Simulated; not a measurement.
# CuAu3: one candidate structure, part 3 of 3

Aim: relax CuAu3 from this start, A15 type (Pm-3n, No. 223), and see where it ends.

DFT PBE, scalar-relativistic, plane waves, PAW. The steps go on from the part before.

### Step 4. Full relaxation

The input, input.yaml:

```yaml
crystal:
  lattice:
    - [5.1728433723, 0.0, 0.0]
    - [0.0, 5.1728433723, 0.0]
    - [0.0, 0.0, 5.1728433723]
  atoms:
    - { symbol: Cu, position: [0.0, 0.0, 0.0] }
    - { symbol: Cu, position: [0.5, 0.5, 0.5] }
    - { symbol: Au, position: [0.0, 0.5, 0.25] }
    - { symbol: Au, position: [0.0, 0.5, 0.75] }
    - { symbol: Au, position: [0.25, 0.0, 0.5] }
    - { symbol: Au, position: [0.75, 0.0, 0.5] }
    - { symbol: Au, position: [0.5, 0.75, 0.0] }
    - { symbol: Au, position: [0.5, 0.25, 0.0] }
basis:
  ecutwfc: 420
kpoints:
  mp_grid: { grid: [8, 8, 8] }
hamiltonian:
  xc: pbe
scf:
  occupations: { method: gaussian, width: 0.1 }
output:
  forces: true
  stress: true
  eigenvalues: true
relax:
  adjacent_minimum: "off"
  f_tol: 0.01
  max_steps: 80
  cell: { stress_tol: 0.05 }
```

Started as:

```
$ dft run input.yaml --threads 1 --pin off --max-ram 2560MiB --backend cpu --events-out ev --progress --plain --runs-dir out
```

Output:

```text
Warning: RAYON_NUM_THREADS=1 ignored (pool sized by the plan → 1); use --threads N
Engine: dft, x86_64-unknown-linux-gnu
Pseudopotentials: kind: paw
Pseudopotential: Cu, paw, valence charge 19, recommended cutoff 420 eV (normal), Cu.paw
Pseudopotential: Au, paw, valence charge 19, recommended cutoff 420 eV (normal), Au.paw
Functional definition: PBE
  parameter kappa = 0.804
  parameter beta = 0.06672455060314922
  exchange = pbe_x(kappa = kappa, mu = beta*pi^2/3)
  correlation = pbe_c(beta = beta)
Crystal: 8 atoms, lattice volume = 138.417 Å³
Basis set: ecut = 420 eV, 2721 PW (Γ), exchange–correlation on 72×72×72 points (8 copies of the dense FFT grid, shifted against one another)
Bands: 92, of which v1, the nominal top of the filled ones, is band 76 counted from 1 (75 counted from 0)
Symmetry: 48 space group operations
Space group: Pm-3n (ITA 223), of the structure as read, at distance tolerance 5.2e-5 Å
k-points: 35 of 512
Non-local potential: Cu, projectors of the file, l = 0: 3, l = 1: 2, l = 2: 3, l = 3: 1
Non-local potential: Au, projectors of the file, l = 0: 3, l = 1: 2, l = 2: 2, l = 3: 1
PAW form: soft (Blöchl's): semilocal exchange-correlation on the pseudo side does not see the compensation charge
PAW one-centre angular grid: Cu, 590 points (default); XC on 64 Gauss nodes
PAW one-centre angular grid: Au, 590 points (default); XC on 64 Gauss nodes
Initial density: superposition of atomic densities (neutral atoms: chi_scale 0, normalization atom), corrected by the library's trained network
Initial wavefunctions: pseudopotential atomic-orbital guess
Functional: x = pbe(κ = 0.804, μ = 0.2195149727645171), c = pbe(β = 0.06672455060314922)
SCF iter   1: F=—  HF=-92145.316288 eV  |F-HF|=—  |Δ(HF+E_count)|=         —  Δρ=2.40e-3  dr2=4.72e-3  ethr=1.77e-3  ⟨swp⟩=5.2  Hψ=10168  notcnv=0  defer=137
preconditioner: auto → Kerker (q_TF=auto, 2.771 Å⁻¹)  [metal: Δε(μ)=0.010 eV  Ē_g=9.823 eV  σ=0.100 eV  W_gap=0.06  n_scr=56 (ndim 8)  ℏωp=29.6 eV  f_vac=0.000  D(μ)=2.86/eV (n_scr^D=18)]
SCF iter   2: F=—  HF=-92145.320510 eV  |F-HF|=—  |Δ(HF+E_count)|=   4.22e-3  Δρ=1.40e-3  dr2=1.76e-3  ethr=3.11e-6  ⟨swp⟩=2.1  Hψ=5712  notcnv=0  defer=169
SCF iter   3: F=—  HF=-92145.320559 eV  |F-HF|=—  |Δ(HF+E_count)|=   4.90e-5  Δρ=1.99e-4  dr2=6.03e-5  ethr=1.16e-6  ⟨swp⟩=2.0  Hψ=4396  notcnv=0  defer=169
SCF iter   4: F=—  HF=-92145.320511 eV  |F-HF|=—  |Δ(HF+E_count)|=   4.78e-5  Δρ=1.04e-4  dr2=1.06e-5  ethr=3.97e-8  ⟨swp⟩=2.4  Hψ=4651  notcnv=0  defer=169
SCF iter   5: F=—  HF=-92145.320511 eV  |F-HF|=—  |Δ(HF+E_count)|=   7.43e-7  Δρ=8.04e-5  dr2=8.57e-6  ethr=6.97e-9  ⟨swp⟩=2.0  Hψ=5556  notcnv=0  defer=169
SCF iter   6: F=—  HF=-92145.320509 eV  |F-HF|=—  |Δ(HF+E_count)|=   1.24e-6  Δρ=1.45e-5  dr2=4.13e-7  ethr=5.64e-9  ⟨swp⟩=2.0  Hψ=3362  notcnv=0  defer=169
SCF iter   7: F=-92145.320509 eV  HF=-92145.320509 eV  |F-HF|=1.18e-8  |Δ(HF+E_count)|=   1.22e-8  Δρ=2.80e-6  dr2=1.11e-8  ethr=6.58e-11  ⟨swp⟩=9.3  Hψ=14661  notcnv=0
SCF 1 converged in 7 iterations: F = -92145.320509 eV  dr2 = 1.11e-8
relax step   1: F+E_penalty+E_count = -92145.32050929 eV  Δ(F+E_penalty+E_count) = +0.000e0 eV  max|allowed force component| = 4.525e-17 eV/Å  Δτ_max = 0.0000 Å  P = -0.023 GPa  Ω = 138.417 Å³  (7 SCF iters, dr2 threshold 1.00e-7 eV, accepted)
Initial density: handed on by an earlier stage of this run
Initial wavefunctions: pseudopotential atomic-orbital guess (no wavefunctions were taken with the density)
iter 1 solved again at ethr=3.15e-8 eV; its pass at ethr=3.10e-3 eV (dr2=4.78e-5 eV) is discarded
SCF iter   1: F=—  HF=-92145.320563 eV  |F-HF|=—  |Δ(HF+E_count)|=         —  Δρ=3.05e-6  dr2=1.23e-8  ethr=3.15e-8  ⟨swp⟩=3.0  Hψ=19227  notcnv=0
preconditioner: auto → Kerker (q_TF=auto, 2.771 Å⁻¹)  [metal: Δε(μ)=0.013 eV  Ē_g=9.816 eV  σ=0.100 eV  W_gap=0.08  n_scr=56 (ndim 8)  ℏωp=29.6 eV  f_vac=0.000  D(μ)=2.84/eV (n_scr^D=18)]
SCF iter   2: F=—  HF=-92145.320509 eV  |F-HF|=—  |Δ(HF+E_count)|=   5.38e-5  Δρ=3.35e-6  dr2=9.22e-9  ethr=8.10e-12  ⟨swp⟩=3.1  Hψ=6755  notcnv=0
SCF iter   3: F=—  HF=-92145.320509 eV  |F-HF|=—  |Δ(HF+E_count)|=  6.11e-10  Δρ=1.13e-6  dr2=1.59e-9  ethr=6.07e-12  ⟨swp⟩=1.3  Hψ=3245  notcnv=0
SCF iter   4: F=—  HF=-92145.320509 eV  |F-HF|=—  |Δ(HF+E_count)|=  1.89e-10  Δρ=3.27e-7  dr2=1.98e-10  ethr=1.04e-12  ⟨swp⟩=2.1  Hψ=4470  notcnv=0
iter 5 did not close the SCF: its close was put off for the readings that it lacked (scf_convergence_deferred on its scf_iter line)
SCF iter   5: F=-92145.320509 eV  HF=-92145.320509 eV  |F-HF|=1.75e-10  |Δ(HF+E_count)|=  2.91e-11  Δρ=2.15e-7  dr2=7.87e-11  ethr=1.00e-12  ⟨swp⟩=1.0  Hψ=3220  notcnv=0
SCF iter   6: F=-92145.320509 eV  HF=-92145.320509 eV  |F-HF|=4.37e-11  |Δ(HF+E_count)|=  5.82e-11  Δρ=4.42e-8  dr2=4.66e-12  ethr=1.00e-12  ⟨swp⟩=2.7  Hψ=9531  notcnv=0
SCF 2 converged in 6 iterations: F = -92145.320509 eV  dr2 = 4.66e-12
relax step   2: F+E_penalty+E_count = -92145.32050930 eV  Δ(F+E_penalty+E_count) = -9.954e-9 eV  max|allowed force component| = 4.510e-17 eV/Å  Δτ_max = 0.0000 Å  P = -0.023 GPa  Ω = 138.417 Å³  stress off target by 2.26e-2 GPa  SCF on the basis re-selected at this cell (its energy is not comparable with the rows above)  (6 SCF iters)
basis re-selected at this cell: Δ(F+E_penalty+E_count) = -9.954e-9 eV, ΔP = +0.000 GPa vs the last step (what re-selecting the basis moved, of the pressure what is left beyond the Pulay correction that the steps carried, after the strain that the cell walked since its last selection, with what the two solves' SCF thresholds leave and, on support functions, any second-order correction that the steps lacked; it is no measure of the basis error at this ecutwfc). This SCF's stress stands 2.26e-2 GPa from its target on what of the cell is left free (relax.cell.stress_tol is 5.00e-2 GPa) and its largest allowed force component is 4.51e-17 eV/Å (relax.f_tol is 1.00e-2 eV/Å): within both
SCF converged after 6 iterations
Free energy (F): -92145.320509 eV
Harris-Foulkes:  -92145.320509 eV  (|F-HF|=4.37e-11)
Internal energy: -92145.306324 eV  (E = F + TS)
E sigma→0 (E₀):  -92145.313417 eV
Entropy (-TS):   -0.014185 eV (-1.773 meV/atom)
Fermi energy:    17.591742 eV
--- Per-component energies (eV) ---
  E_band       = -2225.361077
  E_kinetic    = 4224.480080
  E_local      = -19927.494189  (includes V_loc(G=0)·N_el)
  E_nonlocal   = 1241.411047
  E_hartree    = 8607.396276
  E_xc         = -1542.231738
  E_vxc        = -1875.723769  (∫ρ·V_xc dr)
  E_paw        = -61581.740395  (= ΣΔE_a)
  E_vpaw       = -3102.835786  (= ΣTr[D̂ρ^β])
  E_aug_tail   = 0.009206  (compensation charges beyond the density's cutoff)
  E_ewald      = -23167.136612
  E_smearing   = -0.014185  (= −TS)
  E_closure    = -0.000000  (closes the sum)
  Σ components = -92145.320509   (vs F -92145.320509, Δ=0.00e0)
--- Forces (eV/Å), atoms counted from 1 ---
  atom   1  Cu     0.00000000    -0.00000000    -0.00000000
  atom   2  Cu     0.00000000    -0.00000000    -0.00000000
  atom   3  Au    -0.00000000     0.00000000    -0.00000000
  atom   4  Au    -0.00000000     0.00000000     0.00000000
  atom   5  Au    -0.00000000    -0.00000000     0.00000000
  atom   6  Au    -0.00000000     0.00000000     0.00000000
  atom   7  Au     0.00000000     0.00000000     0.00000000
  atom   8  Au    -0.00000000    -0.00000000     0.00000000
  max |Σ_I F_I| component: 2.86e-17 eV/Å
--- Stress (GPa, compression-positive) ---
       -0.022609       0.000000       0.000000
        0.000000      -0.022609       0.000000
        0.000000       0.000000      -0.022609
  P = ⅓ Tr σ = -0.0226 GPa (-0.226 kbar)
--- Band table (eV; the first three rows and the last of 35) ---
  k-point 0: bands = ["-94.3232", "-94.3231", "-87.6718", "-87.6692", "-87.6692", "-87.6492", "-87.6492", "-87.6492", "-51.7173", "-51.7173", "-51.7173", "-51.7172", "-51.7172", "-51.7172", "-39.4123", "-39.4123", "-39.3929", "-39.1039", "-39.1039", "-39.1039", "-39.0582", "-39.0582", "-39.0582", "-39.0499", "-39.0499", "-39.0499", "-39.0370", "-39.0370", "-39.0370", "-39.0105", "-39.0105", "-39.0105", "8.5479", "10.6164", "10.6164", "11.4416", "11.6332", "11.6332", "11.6332", "11.9695", "12.4417", "12.4417", "12.4417", "12.8020", "13.1952", "13.1952", "13.1952", "13.2413", "13.2413", "14.0014", "14.0014", "14.0014", "14.5660", "14.5660", "14.5660", "14.7516", "14.7516", "15.0229", "15.0229", "15.0229", "15.0347", "15.0347", "15.0347", "15.0662", "15.0662", "15.6804", "15.6804", "15.8079", "15.8079", "15.8079", "16.0009", "16.0009", "16.0009", "17.9750", "17.9750", "18.3017", "18.3017", "18.3017", "19.4009", "22.5217", "22.5217", "22.7244", "24.0739", "24.0739", "24.0739", "24.1950", "24.1950", "24.1950", "24.8646", "24.8646", "24.8646", "27.6204"]
  k-point 1: bands = ["-94.3232", "-94.3231", "-87.6715", "-87.6693", "-87.6687", "-87.6500", "-87.6492", "-87.6492", "-51.7172", "-51.7172", "-51.7172", "-51.7172", "-51.7172", "-51.7172", "-39.4118", "-39.4055", "-39.3855", "-39.1033", "-39.1033", "-39.1020", "-39.0601", "-39.0596", "-39.0596", "-39.0494", "-39.0483", "-39.0483", "-39.0378", "-39.0378", "-39.0375", "-39.0256", "-39.0105", "-39.0105", "8.6538", "10.5897", "10.7191", "11.4846", "11.4905", "11.6708", "11.6708", "12.1883", "12.3309", "12.4825", "12.4825", "12.8241", "13.0617", "13.0617", "13.1659", "13.1929", "13.3303", "13.8021", "14.1003", "14.1003", "14.4675", "14.5119", "14.5119", "14.7905", "14.8508", "14.9209", "14.9796", "15.0000", "15.0000", "15.0855", "15.0872", "15.0872", "15.1552", "15.6661", "15.7488", "15.8272", "15.8518", "15.8518", "15.9451", "15.9451", "15.9991", "17.0058", "17.9730", "18.3395", "18.3395", "18.7306", "20.1811", "21.4999", "21.8861", "22.7767", "23.1377", "23.1377", "24.2085", "24.2085", "24.9110", "24.9743", "25.2270", "25.9363", "25.9363", "27.5339"]
  k-point 2: bands = ["-94.3232", "-94.3232", "-87.6710", "-87.6695", "-87.6667", "-87.6523", "-87.6492", "-87.6492", "-51.7172", "-51.7172", "-51.7172", "-51.7172", "-51.7172", "-51.7172", "-39.4106", "-39.4029", "-39.3477", "-39.1019", "-39.1019", "-39.0969", "-39.0725", "-39.0616", "-39.0615", "-39.0615", "-39.0480", "-39.0461", "-39.0461", "-39.0394", "-39.0394", "-39.0389", "-39.0106", "-39.0106", "8.9569", "10.5003", "10.9367", "11.3316", "11.6917", "11.7710", "11.7710", "12.1205", "12.4102", "12.5944", "12.5944", "12.8264", "12.8264", "12.8861", "12.9705", "13.1792", "13.5008", "13.5950", "14.1150", "14.1150", "14.2616", "14.4613", "14.4613", "14.8018", "14.8583", "14.8746", "14.8884", "14.9903", "14.9903", "15.1219", "15.2046", "15.2046", "15.2151", "15.6442", "15.8023", "15.8023", "15.8716", "15.8745", "15.9881", "15.9881", "15.9929", "15.9947", "17.9862", "18.4235", "18.4235", "18.8057", "20.2978", "20.9495", "21.7950", "22.0639", "22.0639", "23.1146", "24.3558", "24.3558", "25.2877", "25.7857", "26.2611", "26.8212", "26.8212", "27.4161"]
  k-point 34: bands = ["-94.3231", "-94.3231", "-87.6597", "-87.6597", "-87.6597", "-87.6597", "-87.6597", "-87.6597", "-51.7172", "-51.7172", "-51.7172", "-51.7172", "-51.7172", "-51.7172", "-39.2116", "-39.2116", "-39.2116", "-39.2116", "-39.2116", "-39.2116", "-39.0882", "-39.0882", "-39.0609", "-39.0609", "-39.0609", "-39.0609", "-39.0609", "-39.0609", "-39.0493", "-39.0493", "-39.0493", "-39.0493", "12.0789", "12.0789", "12.0789", "12.0789", "12.0789", "12.0789", "12.2867", "12.2867", "12.8467", "12.8467", "12.8467", "12.8467", "12.8467", "12.8467", "13.1561", "13.1561", "13.1561", "13.1561", "13.2264", "13.2264", "13.2264", "13.2264", "13.2264", "13.2264", "14.5811", "14.5811", "14.5811", "14.5811", "14.5811", "14.5811", "15.6134", "15.6134", "15.6134", "15.6134", "15.6134", "15.6134", "15.9032", "15.9032", "15.9032", "15.9032", "16.4069", "16.4069", "16.4069", "16.4069", "16.4069", "16.4069", "17.1393", "17.1393", "26.8943", "26.8943", "26.8943", "26.8943", "26.8943", "26.8943", "27.2721", "27.2721", "28.6411", "28.6411", "28.6411", "28.6411"]
--- Relaxed structure (1 steps of the walk, 1 accepted, 1 SCFs on fresh bases) ---
  F+E_penalty+E_count = -92145.32050930 eV   max|allowed force component| = 4.510e-17 eV/Å   (the final SCF, on the basis selected at the relaxed cell)
  cell:  # Å, volume = 138.4165 Å³
    - [5.1728433723, 0.0, 0.0]
    - [0.0, 5.1728433723, 0.0]
    - [0.0, 0.0, 5.1728433723]
  atoms:
    - { symbol: Cu, position: [0.0, 0.0, 0.0] }
    - { symbol: Cu, position: [0.49999999999999994, 0.49999999999999994, 0.49999999999999994] }
    - { symbol: Au, position: [0.0, 0.49999999999999994, 0.24999999999999997] }
    - { symbol: Au, position: [0.0, 0.49999999999999994, 0.7499999999999999] }
    - { symbol: Au, position: [0.24999999999999997, 0.0, 0.49999999999999994] }
    - { symbol: Au, position: [0.7499999999999999, 0.0, 0.49999999999999994] }
    - { symbol: Au, position: [0.49999999999999994, 0.7499999999999999, 0.0] }
    - { symbol: Au, position: [0.49999999999999994, 0.24999999999999997, 0.0] }
```

It took 18 s on 1 thread of AMD EPYC 9B45 (Zen 5), shared host; peak memory 0.65 GiB.

Relaxation path:

```
step  E - E(step 1) (eV/cell)  largest force component (eV/Å)  pressure (GPa)  volume (Å³)
   1                   0.0000                          0.0000           -0.02       138.42
   2                   0.0000                          0.0000           -0.02       138.42
```

Step 1 is the start. Step 2 repeats the geometry before it on a plane-wave basis chosen anew for that cell, so its energy need not be comparable with the rows above.

|  | before | after | change |
| --- | --- | --- | --- |
| a (Å) | 5.173 | 5.173 | 0.0 % |
| b (Å) | 5.173 | 5.173 | 0.0 % |
| c (Å) | 5.173 | 5.173 | 0.0 % |
| volume (Å³/atom) | 17.30 | 17.30 | 0.0 % |
| shortest distance (Å) | 2.586 | 2.586 | 0.0 % |
| space group (0.01 Å) | Pm-3n | Pm-3n | same |

Forces and stress were held to the start's 48 operations: a distortion of lower symmetry was not tested.

### Step 5. Results

The summary covers parts 1 to 3. Changes of volume or cell count from the first structure of part 1.

Formation energies count from the elements, computed with the same settings in runs not shown here.

| quantity | value |
| --- | --- |
| cell | a = 5.173 Å, b = 5.173 Å, c = 5.173 Å, α = 90.00°, β = 90.00°, γ = 90.00° |
| space group | Pm-3n (No. 223) |
| volume | 17.30 Å³/atom |
| gap on the mesh | none (metal) |
| formation energy from the elements | +0.124 eV/atom |

What this shows: The space group stayed Pm-3n, and from the first guess the volume went from 16.48 to 17.30 Å³/atom. The formation energy of +0.12 eV/atom is positive, so the elements lie lower than this structure; another structure of the compound can lie lower. The runs treat Au without spin-orbit coupling.
